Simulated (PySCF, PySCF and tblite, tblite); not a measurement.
# C₇H₈Br+: a path driven as a shift of bonds, and NMR exchange, part 2 of 2

PySCF and tblite. Atoms count from 0. The steps go on from the part before.

### 11 Shieldings, saddle of leg 1: PBE0/pcSseg-1 in acetone

The job: settings as JSON, then the geometry in Å.

```
{"job": {"kind": "nmr", "xc": "PBE0", "basis": "pcSseg-1", "solvent": "acetone", "pop": false}, "charge": 1, "multiplicity": 1}
C      2.937284    -0.474555    -0.451578
C      1.736051    -0.604750    -0.479672
C      0.307533    -0.801582    -0.530578
C     -0.596941     0.390987    -0.293878
C     -0.035439     1.670779     0.203869
C     -1.939232     0.095557    -0.301939
C     -0.410272    -1.121116     0.735460
Br    -1.325203    -2.708763     1.015417
H      4.008829    -0.359454    -0.431257
H     -0.020091    -1.442665    -1.362759
H      0.812031     1.512772     0.885807
H     -0.795965     2.304111     0.676976
H      0.375672     2.202826    -0.671572
H     -2.330291    -0.808368    -0.774779
H     -2.665520     0.800574     0.116773
H     -0.058445    -0.656354     1.663711
```

Log:

```text
coarse grid: 63368 points
cycle   1  E = -2844.3528845806  dE =  1.269e-01  |g| = 8.459e-01  |ddm| = 3.929e+00
cycle   2  E = -2844.2661469772  dE =  8.674e-02  |g| = 8.563e-01  |ddm| = 1.403e+00
cycle   3  E = -2844.4006927668  dE = -1.345e-01  |g| = 3.400e-01  |ddm| = 1.041e+00
cycle   4  E = -2844.4281912386  dE = -2.750e-02  |g| = 9.791e-02  |ddm| = 3.471e-01
cycle   5  E = -2844.4299774704  dE = -1.786e-03  |g| = 3.651e-02  |ddm| = 8.761e-02
cycle   6  E = -2844.4302733688  dE = -2.959e-04  |g| = 7.027e-03  |ddm| = 3.123e-02
cycle   7  E = -2844.4302839345  dE = -1.057e-05  |g| = 2.689e-03  |ddm| = 7.843e-03
cycle   8  E = -2844.4302856697  dE = -1.735e-06  |g| = 4.035e-04  |ddm| = 2.669e-03
final grid: 134512 points
cycle   9  E = -2844.4303303529  dE = -4.883e-08  |g| = 5.264e-04  |ddm| = 3.028e-03
cycle  10  E = -2844.4303303104  dE =  4.247e-08  |g| = 6.878e-04  |ddm| = 1.198e-03
cycle  11  E = -2844.4303304105  dE = -1.001e-07  |g| = 8.643e-05  |ddm| = 6.495e-04
cycle  12  E = -2844.4303304122  dE = -1.733e-09  |g| = 1.713e-05  |ddm| = 7.001e-05
cycle  13  E = -2844.4303304123  dE = -5.139e-11  |g| = 7.888e-06  |ddm| = 2.235e-05
converged SCF energy = -2844.4303304123

GIAO shielding tensors (ppm)
atom      isotropic    diamagn.    paramagn.     s11        s22        s33       span
  0 C       95.853     257.803    -161.950     18.689     24.021    244.850    226.162
  1 C      110.261     254.313    -144.052     16.108     19.977    294.699    278.591
  2 C      134.095     253.950    -119.855    122.591    131.139    148.555     25.964
  3 C       57.614     259.790    -202.176    -52.359     55.467    169.734    222.093
  4 C      161.917     246.959     -85.042    147.197    153.127    185.428     38.230
  5 C      -11.661     253.457    -265.118   -129.580    -52.495    147.093    276.672
  6 C       57.497     253.288    -195.791    -21.378     57.009    136.860    158.238
  7 Br    1802.506    3119.089   -1316.583   1263.015   1578.388   2566.115   1303.099
  8 H       28.028      32.329      -4.302     22.828     23.062     38.194     15.367
  9 H       26.474      27.615      -1.141     21.291     26.893     31.239      9.948
 10 H       28.875      28.721       0.153     24.284     28.848     33.492      9.208
 11 H       28.693      28.030       0.663     24.163     26.483     35.434     11.271
 12 H       28.477      27.015       1.463     23.969     26.264     35.199     11.231
 13 H       23.737      28.585      -4.848     17.324     23.226     30.660     13.336
 14 H       22.509      28.122      -5.613     17.761     23.446     26.319      8.558
 15 H       25.549      28.742      -3.194     19.367     26.255     31.023     11.656
```

Run time: 56 s. Hardware: 1 thread of Arm Neoverse N1, shared host; peak memory 1.1 GiB.

In short: HOMO -8.58 eV, LUMO -3.31 eV.

### 12 Shieldings, end: PBE0/pcSseg-1 in acetone

The job: settings as JSON, then the geometry in Å.

```
{"job": {"kind": "nmr", "xc": "PBE0", "basis": "pcSseg-1", "solvent": "acetone", "pop": false}, "charge": 1, "multiplicity": 1}
C      2.774048    -0.332115    -0.781677
C      1.627003    -0.663964    -0.551876
C      0.328417    -1.115547    -0.289068
C     -0.779834     0.279626     0.279840
C     -0.157343     1.575115     0.683698
C     -1.665421     0.159068    -0.760670
C     -0.350152    -0.978568     1.009867
Br    -1.645437    -2.302379     1.439844
H      3.795436    -0.046930    -0.987554
H     -0.138942    -1.774149    -1.031940
H      0.916458     1.466911     0.894478
H     -0.643201     1.913385     1.613648
H     -0.292376     2.347813    -0.084538
H     -2.181837    -0.782976    -0.967467
H     -1.915435     1.025528    -1.381245
H      0.295106    -0.757998     1.866109
```

Log:

```text
coarse grid: 63368 points
cycle   1  E = -2844.3892240116  dE =  5.413e-02  |g| = 7.926e-01  |ddm| = 3.958e+00
cycle   2  E = -2844.3332211524  dE =  5.600e-02  |g| = 7.141e-01  |ddm| = 1.318e+00
cycle   3  E = -2844.4128563391  dE = -7.964e-02  |g| = 3.490e-01  |ddm| = 9.802e-01
cycle   4  E = -2844.4418626563  dE = -2.901e-02  |g| = 1.038e-01  |ddm| = 3.467e-01
cycle   5  E = -2844.4441236571  dE = -2.261e-03  |g| = 2.728e-02  |ddm| = 8.565e-02
cycle   6  E = -2844.4442728645  dE = -1.492e-04  |g| = 6.334e-03  |ddm| = 2.566e-02
cycle   7  E = -2844.4442801432  dE = -7.279e-06  |g| = 2.416e-03  |ddm| = 7.970e-03
final grid: 134512 points
cycle   8  E = -2844.4442698426  dE =  1.886e-06  |g| = 3.628e-03  |ddm| = 6.624e-03
cycle   9  E = -2844.4442641805  dE =  5.662e-06  |g| = 5.916e-03  |ddm| = 7.959e-03
cycle  10  E = -2844.4442732324  dE = -9.052e-06  |g| = 5.363e-04  |ddm| = 4.923e-03
cycle  11  E = -2844.4442733000  dE = -6.756e-08  |g| = 1.018e-04  |ddm| = 4.056e-04
cycle  12  E = -2844.4442733024  dE = -2.415e-09  |g| = 2.025e-05  |ddm| = 9.845e-05
cycle  13  E = -2844.4442733025  dE = -1.128e-10  |g| = 5.743e-06  |ddm| = 2.535e-05
converged SCF energy = -2844.4442733025

GIAO shielding tensors (ppm)
atom      isotropic    diamagn.    paramagn.     s11        s22        s33       span
  0 C       49.905     256.369    -206.464    -11.573     22.442    138.847    150.420
  1 C      104.364     251.993    -147.629      8.311     19.941    284.840    276.529
  2 C       64.692     256.341    -191.649     15.080     40.036    138.961    123.881
  3 C       71.437     263.472    -192.035    -30.665     75.769    169.207    199.872
  4 C      164.364     244.906     -80.542    145.784    157.825    189.483     43.698
  5 C      -24.931     251.833    -276.764   -167.306    -64.583    157.096    324.402
  6 C      119.341     246.882    -127.540     98.684    122.314    137.026     38.342
  7 Br    2036.936    3120.665   -1083.729   1521.956   1611.645   2977.207   1455.251
  8 H       25.282      31.457      -6.175     22.132     22.622     31.091      8.959
  9 H       24.751      28.480      -3.729     20.459     26.394     27.399      6.940
 10 H       29.157      28.758       0.398     24.598     28.767     34.106      9.508
 11 H       28.512      26.572       1.940     23.859     26.425     35.251     11.391
 12 H       28.758      28.591       0.168     24.181     25.850     36.244     12.063
 13 H       22.507      28.303      -5.796     14.261     22.623     30.638     16.377
 14 H       22.329      28.367      -6.038     17.380     22.312     27.295      9.915
 15 H       26.127      28.994      -2.867     19.313     26.770     32.297     12.984
```

Run time: 57 s. Hardware: 1 thread of Arm Neoverse N1, shared host; peak memory 1 GiB.

In short: HOMO -8.79 eV, LUMO -4.17 eV.

### 13 Barriers, rates and exchange

The job: settings as JSON, then the geometry in Å.

```
{"job": {"smiles": "C#C[C@@H]1[C+](C)C[C@H]1Br", "charge": 1, "mult": 1, "motion": "shift", "what": "1,2-shift in a cation", "atoms": [6, 5, 3], "drives": [{"terms": [["d", [6, 5], 1], ["d", [6, 3], -1]], "neg": true, "n": 14}], "study": "path", "level": {"kind": "nmr", "xc": "PBE0", "basis": "pcSseg-1", "solvent": "acetone"}, "fields": [80, 250, 900], "first": 3, "seed": 394, "refine": {"xc": "PBE0", "basis": "def2-SVP"}, "kind": "path"}, "charge": 1, "multiplicity": 1}
C      2.918109    -0.632928     0.114263
C      1.744476    -0.622725    -0.123299
C      0.319252    -0.631355    -0.353451
C     -0.477837     0.586103    -0.144057
C     -0.177416     1.971151    -0.337130
C     -1.562870    -0.116239     0.535402
C     -0.675442    -1.374261     0.598926
Br    -1.460797    -3.038522    -0.075142
H      3.949105    -0.656988     0.320218
H      0.165264    -1.005800    -1.377654
H      0.645756     2.251959     0.337052
H     -1.026326     2.626252    -0.151475
H      0.255437     2.143074    -1.328739
H     -2.470545    -0.247271    -0.065202
H     -1.901877     0.327547     1.476204
H     -0.251888    -1.571054     1.581372
```

Log:

```text
stationary points (kcal/mol above the start)
  n  kind          group   xTB      DFT    lowest mode
  0  minimum      C1       0.00     0.00      46.1
  1  saddle       C1      19.91    14.12    -340.5
  2  minimum      C1      10.00     5.34      97.7

GFN2-xTB energies: T/K, barrier G, reaction G (kcal/mol), k forward, k back (1/s)
 150.00    20.54    10.70   3.68e-18     0.0144
 200.00    20.61    10.72   1.26e-10       64.4
 250.00    20.66    10.70   4.49e-06   1.01e+04
 298.15    20.71    10.66     0.0041   2.66e+05
 350.00    20.75    10.59      0.803   3.29e+06
 400.00    20.79    10.51       36.5      2e+07
 500.00    20.86    10.30   7.96e+03   2.52e+08

PBE0-D3(BJ)/def2-SVP energies: T/K, barrier G, reaction G (kcal/mol), k forward, k back (1/s)
 150.00    10.70     1.80   0.000795      0.332
 200.00    10.77     1.81       7.08        680
 250.00    10.83     1.80   1.79e+03   6.66e+04
 298.15    10.87     1.76   6.67e+04   1.29e+06
 350.00    10.91     1.69   1.12e+06   1.26e+07
 400.00    10.95     1.60   8.66e+06   6.51e+07
 500.00    11.02     1.40   1.59e+08   6.48e+08

PBE0/pcSseg-1 + D3(BJ), IEF-PCM acetone energies: T/K, barrier G, reaction G (kcal/mol), k forward, k back (1/s)
 150.00    14.76     6.04   9.89e-10      0.632
 200.00    14.82     6.06   0.000264    1.1e+03
 250.00    14.88     6.04      0.512    9.8e+04
 298.15    14.93     6.00       71.3   1.78e+06
 350.00    14.97     5.93   3.29e+03   1.66e+07
 400.00    15.00     5.85   5.28e+04   8.29e+07
 500.00    15.07     5.64   2.69e+06   7.86e+08
```

Hardware: 1 thread of Arm Neoverse N1, shared host.

Barriers by level (kcal/mol; entropies in cal/(mol K)). Zero-point and thermal terms come from xTB in every row. ΔG‡ leaves symmetry out; the rate counts one path; effective ΔG‡, where given, is the barrier that would give that rate by Eyring's equation alone:

```
                                  level    ΔE‡  with zero-point    ΔH‡   ΔS‡  ΔG‡ (298 K)  ΔE of reaction  k at 298 K (1/s)  effective ΔG‡
                               GFN2-xTB  19.91            20.30  20.01  -2.4        20.71           10.00            0.0041          20.71
                   PBE0-D3(BJ)/def2-SVP  10.07            10.46  10.17  -2.4        10.87            1.09           6.7e+04          10.87
PBE0/pcSseg-1 + D3(BJ), IEF-PCM acetone  14.12            14.51  14.22  -2.4        14.93            5.34                71          14.93
```

Sites that the driver pairs across this motion, and where their lines would merge (no couplings; faster rotations or exchange between molecules can average them sooner):

```csv
nucleus,sites: shielding (ppm),proton frequency (MHz),spread (Hz),coalescence (K),lines at 298 K
13C,C3: -168.2; C3 (end): 71.4,900,54248,not given,–
13C,C5: 115.8; C5 (end): -24.9,900,31862,not given,–
13C,C2: 112.2; C2 (end): 64.7,900,10758,not given,–
13C,C0: 92.7; C0 (end): 49.9,900,9687,not given,–
13C,C4: 136.2; C4 (end): 164.4,900,6374,not given,–
13C,C6: 136.4; C6 (end): 119.3,900,3862,not given,–
1H,H13: 26.52; H13 (end): 22.51,900,3615,not given,–
1H,H14: 26.34; H14 (end): 22.33,900,3606,not given,–
```

A dash: the driver gave no coalescence for this row (it judged the minor form too scarce).

Rows that set an atom against itself at the end compare its shielding in the two forms.

### 14 Summary of results

The summary covers parts 1 to 2.

```
                                         quantity                               value
barrier (PBE0/pcSseg-1 + D3(BJ), IEF-PCM acetone)  ΔE‡ 14.1, ΔG‡(298 K) 14.9 kcal/mol
                               barrier (GFN2-xTB)                   ΔE‡ 19.9 kcal/mol
                                    rate at 298 K                              71 s⁻¹
                                  end of the path         5.3 kcal/mol from the start
          stages that failed or stayed incomplete                                   1
```

The barrier is 14.1 kcal/mol at the DFT level (xTB: 19.9); with thermal terms and the count of paths the DFT value gives a rate of 71 s⁻¹ at 298 K. An error of 1.4 kcal/mol changes that rate tenfold.
